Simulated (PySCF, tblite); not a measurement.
# C₇H₉Al: geometry, infrared bands and NMR shifts

Aim: predict the infrared bands and NMR shifts of C₇H₉Al (`CC#[C][Al]1[CH2]C=C[CH2]1`).

The runs use tblite 0.8.0 and PySCF 2.14.0, with density-fitted response routines of our own; the level of theory stands in each step. All values are computed, except where a source is named. Atoms count from 0, in the outputs and in this text.

### Step 1. The starting structure

17 atoms, charge 0, multiplicity 1; geometry from: force field or distance geometry start.

Bonds of the start (Å): C0–C1 1.48, C1–C2 1.19, C2–Al3 1.94, Al3–C4 2.00, C4–C5 1.48, C5–C6 1.26, C6–C7 1.48, C7–Al3 2.03, C0–H8 1.11, C0–H9 1.13, C0–H10 1.10, C4–H11 1.11, C4–H12 1.11, C5–H13 1.14, C6–H14 1.14, C7–H15 1.12, C7–H16 1.11.

### Step 2. Geometry optimisation with GFN2-xTB

What the job is given:

```
{"job": {"kind": "relax", "xc": "GFN2-xTB", "basis": "xTB"}, "charge": 0, "multiplicity": 1}
C      4.254700     0.249400     0.160800
C      2.804700     0.179900    -0.123100
C      1.635000     0.103300    -0.337100
Al    -0.270600     0.001500    -0.680100
C     -1.676800     1.301300    -0.097600
C     -2.841800     0.466100    -0.448400
C     -2.777700    -0.794700    -0.507000
C     -1.522000    -1.527200    -0.225800
H      4.692400     1.087000    -0.430800
H      4.405100     0.434500     1.263500
H      4.788100    -0.668500    -0.141000
H     -1.577600     2.200100    -0.737100
H     -1.604400     1.539700     0.986500
H     -3.815800     1.012000    -0.665400
H     -3.700100    -1.410600    -0.768300
H     -1.452000    -1.782400     0.857500
H     -1.348300    -2.379300    -0.908200
```

Launch:

```bash
$ OMP_NUM_THREADS=1 python probes_run.py task.json out
```

One launch serves the whole session: the jobs run in the order shown.

Output:

```text
step      E/eV     max force
  0    -557.19783    5.652
  1    -557.24827    5.692
  2    -557.61271    2.286
  3    -557.67896    3.177
  4    -557.79529    1.032
  5    -557.88625    0.716
  6    -557.96318    0.870
  7    -557.98444    0.451
  8    -557.99870    0.221
  9    -558.00724    0.351
 10    -558.01589    0.286
 11    -558.02131    0.168
 12    -558.02573    0.136
 13    -558.02900    0.207
 14    -558.03133    0.149
 15    -558.03274    0.089
 16    -558.03364    0.092
 17    -558.03444    0.093
 18    -558.03541    0.084
 19    -558.03675    0.104
 20    -558.03855    0.145
 21    -558.04030    0.135
 22    -558.04139    0.082
 23    -558.04199    0.059
 24    -558.04249    0.074
 25    -558.04320    0.109
 26    -558.04412    0.108
 27    -558.04507    0.074
 28    -558.04590    0.076
 29    -558.04673    0.086
 30    -558.04770    0.112
 31    -558.04868    0.085
 32    -558.04941    0.071
 33    -558.04994    0.063
 34    -558.05049    0.092
 35    -558.05127    0.114
 36    -558.05231    0.094
 37    -558.05346    0.071
 38    -558.05456    0.074
 39    -558.05555    0.084
 40    -558.05641    0.080
 41    -558.05716    0.052
 42    -558.05782    0.058
 43    -558.05853    0.069
 44    -558.05933    0.072
 45    -558.06001    0.069
 46    -558.06059    0.056
 47    -558.06126    0.093
 48    -558.06209    0.076
 49    -558.06315    0.062
 50    -558.06428    0.062
 51    -558.06499    0.055
 52    -558.06574    0.052
 53    -558.06635    0.110
 54    -558.06683    0.063
 55    -558.06728    0.046
 56    -558.06761    0.035
 57    -558.06775    0.029
 58    -558.06789    0.023
 59    -558.06795    0.018
 60    -558.06799    0.014
 61    -558.06804    0.017
 62    -558.06812    0.028
 63    -558.06822    0.034
 64    -558.06836    0.028
 65    -558.06850    0.030
 66    -558.06866    0.033
 67    -558.06885    0.042
 68    -558.06906    0.047
 69    -558.06924    0.036
 70    -558.06939    0.040
 71    -558.06956    0.038
 72    -558.06982    0.055
 73    -558.07021    0.068
 74    -558.07076    0.060
 75    -558.07147    0.072
 76    -558.07240    0.096
 77    -558.07356    0.115
 78    -558.07483    0.116
 79    -558.07594    0.088
 80    -558.07657    0.077
 81    -558.07625    0.134
 82    -558.07783    0.072
 83    -558.07838    0.058
 84    -558.08008    0.111
 85    -558.08036    0.088
 86    -558.08110    0.086
 87    -558.08194    0.069
 88    -558.08270    0.067
 89    -558.08363    0.135
 90    -558.08179    0.148
 91    -558.08437    0.079
 92    -558.08467    0.084
 93    -558.08503    0.066
 94    -558.08520    0.019
 95    -558.08525    0.022
 96    -558.08531    0.019
 97    -558.08535    0.020
 98    -558.08538    0.011
 99    -558.08539    0.011
100    -558.08541    0.012
101    -558.08543    0.013
102    -558.08546    0.010
103    -558.08548    0.013
104    -558.08550    0.013
105    -558.08552    0.010
106    -558.08553    0.009
```

Hardware: 1 thread of Arm Neoverse N1, shared host.

Step by step: (not every step is listed)

```
step  energy from step 0 (eV)  largest force (eV/Å)
   0                   0.0000                5.6521
   1                  -0.0504                5.6916
   2                  -0.4149                2.2862
   3                  -0.4811                3.1765
   4                  -0.5975                1.0317
   5                  -0.6884                0.7160
   6                  -0.7654                0.8700
   7                  -0.7866                0.4509
   8                  -0.8009                0.2205
  17                  -0.8366                0.0930
  26                  -0.8463                0.1081
  35                  -0.8534                0.1143
  44                  -0.8615                0.0721
  53                  -0.8685                0.1096
  62                  -0.8703                0.0277
  71                  -0.8717                0.0379
  80                  -0.8787                0.0774
  89                  -0.8858                0.1345
  98                  -0.8876                0.0112
 101                  -0.8876                0.0134
 102                  -0.8876                0.0105
 103                  -0.8877                0.0127
 104                  -0.8877                0.0135
 105                  -0.8877                0.0100
 106                  -0.8877                0.0094
```

Distances of close pairs at the start and the end, largest changes first:

```
  bond  before (Å)  after (Å)  change (Å)
 C5–C6       1.264      1.333      +0.069
C6–H14       1.139      1.084      -0.056
C5–H13       1.137      1.084      -0.054
 C0–H9       1.128      1.090      -0.038
 C0–C1       1.479      1.447      -0.032
 C4–C5       1.476      1.504      +0.029
 C0–H8       1.115      1.090      -0.025
 C1–C2       1.192      1.216      +0.024
```

The final coordinates are the input of the step that follows.

### Step 3. Infrared spectrum with GFN2-xTB

What the job is given:

```
{"job": {"kind": "ir", "xc": "GFN2-xTB", "basis": "xTB"}, "charge": 0, "multiplicity": 1}
C      4.316589     0.255222    -0.073821
C      2.872204     0.175744    -0.024754
C      1.658948     0.109487     0.016441
Al    -0.268775    -0.011825     0.095631
C     -1.777941     1.327592     0.137385
C     -2.704980     0.523599    -0.732739
C     -2.613667    -0.805455    -0.785352
C     -1.581725    -1.541802     0.023915
H      4.623742     1.068071    -0.732420
H      4.715902     0.439395     0.923937
H      4.729877    -0.680339    -0.451768
H     -1.712661     2.360662    -0.216408
H     -2.190579     1.380886     1.155721
H     -3.442249     1.047546    -1.329525
H     -3.274579    -1.377634    -1.425794
H     -1.979185    -1.735535     1.031275
H     -1.377917    -2.523584    -0.413292
```

Output:

```text
mode    cm-1     km/mol
  1     -23.7      0.02
  2      38.5      0.01
  3      45.1      0.14
  4      96.7      7.33
  5     167.9     29.59
  6     170.2      3.55
  7     267.2     15.09
  8     320.4      0.86
  9     321.1      1.64
 10     368.1      0.20
 11     438.4     54.53
 12     491.5     12.12
 13     528.9     29.42
 14     589.3     95.78
 15     642.2    206.48
 16     710.9     46.88
 17     730.7      3.17
 18     890.2      0.47
 19     949.8      3.79
 20    1011.0     10.36
 21    1011.8      7.96
 22    1015.1      2.62
 23    1062.5      7.22
 24    1063.7      0.69
 25    1067.3      4.72
 26    1083.5     29.94
 27    1142.9      6.32
 28    1214.1      0.37
 29    1335.2      9.00
 30    1382.1      0.90
 31    1434.2      3.07
 32    1435.9      1.93
 33    1450.6      6.02
 34    1450.9      6.22
 35    1660.8     31.70
 36    2239.0    273.17
 37    2844.3      2.08
 38    2848.1     64.24
 39    2935.4      2.63
 40    2937.7     65.53
 41    2997.0     21.16
 42    2997.4     20.75
 43    3005.2     30.88
 44    3016.6     33.45
 45    3034.1    165.27
```

Hardware: 1 thread of Arm Neoverse N1, shared host.

The strongest bands and the atoms that carry them (share of the mass-weighted mode):

```
cm⁻¹  km/mol                                 atoms
 438    54.5   Al3 19 %, C4 18 %, C7 17 %, C0 11 %
 589    95.8  C7 19 %, C4 19 %, H16 16 %, H11 16 %
 642   206.5            Al3 45 %, C7 11 %, C4 11 %
 711    46.9    C4 18 %, C7 18 %, C5 16 %, C6 16 %
2239   273.2                      C1 55 %, C2 44 %
2848    64.2                    H12 54 %, H15 38 %
2938    65.5                    H16 50 %, H11 41 %
3034   165.3                    H13 48 %, H14 44 %
```

### Step 4. NMR shieldings: PBE0/pcSseg-1

Settings changed since step 3:

```diff
@@ -1,2 +1,2 @@
-{"job": {"kind": "ir", "xc": "GFN2-xTB", "basis": "xTB"}, "charge": 0, "multiplicity": 1}
+{"job": {"kind": "nmr", "xc": "PBE0", "basis": "pcSseg-1"}, "charge": 0, "multiplicity": 1}
 C      4.316589     0.255222    -0.073821
```

Level: GIAO PBE0/pcSseg-1 NMR shielding, non-relativistic, gas phase.

Output:

```text
coarse grid: 14808 points
cycle   1  E = -513.8882148577  dE =  8.786e-01  |g| = 5.848e-01  |ddm| = 4.096e+00
cycle   2  E = -513.8607187578  dE =  2.750e-02  |g| = 6.718e-01  |ddm| = 1.337e+00
cycle   3  E = -513.9792776293  dE = -1.186e-01  |g| = 1.314e-01  |ddm| = 7.048e-01
cycle   4  E = -513.9830342601  dE = -3.757e-03  |g| = 5.757e-02  |ddm| = 1.299e-01
cycle   5  E = -513.9838310493  dE = -7.968e-04  |g| = 1.408e-02  |ddm| = 4.999e-02
cycle   6  E = -513.9838821448  dE = -5.110e-05  |g| = 2.787e-03  |ddm| = 2.033e-02
cycle   7  E = -513.9838842744  dE = -2.130e-06  |g| = 4.803e-04  |ddm| = 4.135e-03
final grid: 138696 points
cycle   8  E = -514.0320834180  dE = -2.910e-05  |g| = 7.920e-03  |ddm| = 4.094e-02
cycle   9  E = -514.0320775137  dE =  5.904e-06  |g| = 9.290e-03  |ddm| = 1.679e-02
cycle  10  E = -514.0320999449  dE = -2.243e-05  |g| = 1.600e-03  |ddm| = 8.672e-03
cycle  11  E = -514.0321005762  dE = -6.312e-07  |g| = 4.130e-04  |ddm| = 1.585e-03
cycle  12  E = -514.0321006147  dE = -3.855e-08  |g| = 1.123e-04  |ddm| = 3.826e-04
cycle  13  E = -514.0321006182  dE = -3.451e-09  |g| = 2.211e-05  |ddm| = 1.476e-04
cycle  14  E = -514.0321006183  dE = -1.015e-10  |g| = 9.116e-06  |ddm| = 3.472e-05
converged SCF energy = -514.0321006183

GIAO shielding tensors (ppm)
atom      isotropic    diamagn.    paramagn.     s11        s22        s33       span
  0 C      180.424     251.022     -70.598    171.511    172.008    197.752     26.241
  1 C       69.349     275.386    -206.037    -34.741    -25.199    267.987    302.728
  2 C       95.374     247.435    -152.061      9.684      9.766    266.673    256.990
  3 Al     334.006     798.374    -464.368    311.652    339.904    350.460     38.808
  4 C      172.460     252.022     -79.562    158.092    175.763    183.526     25.433
  5 C       48.693     257.570    -208.877    -70.045     60.734    155.389    225.434
  6 C       48.573     257.595    -209.022    -70.217     60.540    155.396    225.613
  7 C      172.433     252.007     -79.574    157.929    175.697    183.673     25.744
  8 H       29.580      27.242       2.338     24.589     27.915     36.234     11.645
  9 H       29.562      26.968       2.594     24.684     27.845     36.155     11.471
 10 H       29.569      27.255       2.314     24.538     27.947     36.221     11.682
 11 H       30.351      31.604      -1.253     26.451     28.368     36.233      9.782
 12 H       30.302      30.970      -0.668     26.003     27.822     37.081     11.079
 13 H       25.140      30.063      -4.924     23.024     25.071     27.323      4.299
 14 H       25.136      30.075      -4.939     23.014     25.072     27.322      4.307
 15 H       30.310      30.982      -0.672     26.010     27.830     37.090     11.081
 16 H       30.358      31.657      -1.300     26.462     28.391     36.219      9.756
```

Run time: 51 s. Hardware: 1 thread of Arm Neoverse N1, shared host; peak memory 0.77 GiB.

The references, computed at this level on geometries of the same kind, shield at (ppm): 1H TMS 31.72, 13C TMS 186.9, 27Al AlH4- 490.0. Their shielding less the atom's gives the shift. The references are single molecules in the gas phase. Shifts against hydride references such as AlH4− lie on their own scale. Atoms listed in one row are averaged.

```
             atoms                                    environment  σ (ppm)  δ (ppm)
            C5, C6                                      alkene CH     48.6    138.3
                C1                                  alkyne carbon     69.3    117.6
                C2                                  alkyne carbon     95.4     91.6
            C4, C7                   allylic sp3 CH2 bonded to Al    172.4     14.5
                C0                      propargylic methyl carbon    180.4      6.5
          H13, H14                       hydrogen on an alkene CH    25.14     6.58
       H8, H9, H10        hydrogen on a propargylic methyl carbon    29.57     2.15
H11, H12, H15, H16    hydrogen on an allylic sp3 CH2 bonded to Al    30.33     1.39
               Al3  aluminium bonded to 3 C, in a 5-membered ring    334.0    156.0
```

The run also stored atomic charges by several schemes (e):

```
 atoms  Mulliken    IAO  Hirshfeld  ESP fit
    C0     -0.17  -0.44      -0.09    -0.58
    C1      0.00   0.02      -0.02     0.41
    C2     -0.53  -0.42      -0.26    -0.84
   Al3      0.92   0.99       0.57     1.04
C4, C7     -0.53  -0.61      -0.22    -0.61
C5, C6     -0.20  -0.17      -0.07    -0.06
```

Mayer bond orders: C0–C1 1.18, C1–C2 2.25, C2–Al3 1.10, Al3–C4 0.82, C4–C5 1.02, C5–C6 1.86, C6–C7 1.02, C7–Al3 0.82.

Ring of atoms Al3, C4, C5, C6, C7: NICS(0) -1.4, NICS(1) -2.7, NICS(1)zz -1.7 ppm (means of both faces; NICS(1) differs between them: -4.3 and -1.2).

The two faces differ (NICS(1)zz 1.4 and -4.9 ppm).

### Step 5. Outcome

```
                                                               quantity                              value
                              strongest single infrared mode (GFN2-xTB)              2239 cm⁻¹, 273 km/mol
                                           zero-point energy (GFN2-xTB)                      80.7 kcal/mol
13C shifts against TMS (PBE0/pcSseg-1, means over atoms taken as alike)  138.3, 117.6, 91.6, 14.5, 6.5 ppm
 1H shifts against TMS (PBE0/pcSseg-1, means over atoms taken as alike)               6.58, 2.15, 1.39 ppm
                              27Al shifts against AlH4- (PBE0/pcSseg-1)                          156.0 ppm
```

**Reading.** The optimisation took 106 steps and gained 0.888 eV; among the close pairs (by a distance rule), C5–C6 changed most, from 1.264 to 1.333 Å. The lowest mode is imaginary (24i cm⁻¹), so the xTB geometry is not a minimum. The strongest single mode, at 2239 cm⁻¹, moves mainly C1 and C2. Unscaled tight-binding wavenumbers are off by several per cent, some by more. Its intensities can rank the bands wrongly. The most deshielded carbon is C5, C6 (mean) (alkene CH), at 138.3 ppm: an sp2 carbon of a C=C bond. The most deshielded hydrogen is H13, H14 (mean) (hydrogen on an alkene CH), at 6.58 ppm: attached to an sp2 carbon and in the plane of the double bond. At PBE0/pcSseg-1: The largest span, 303 ppm, is at C1, where the paramagnetic term is -206 ppm.
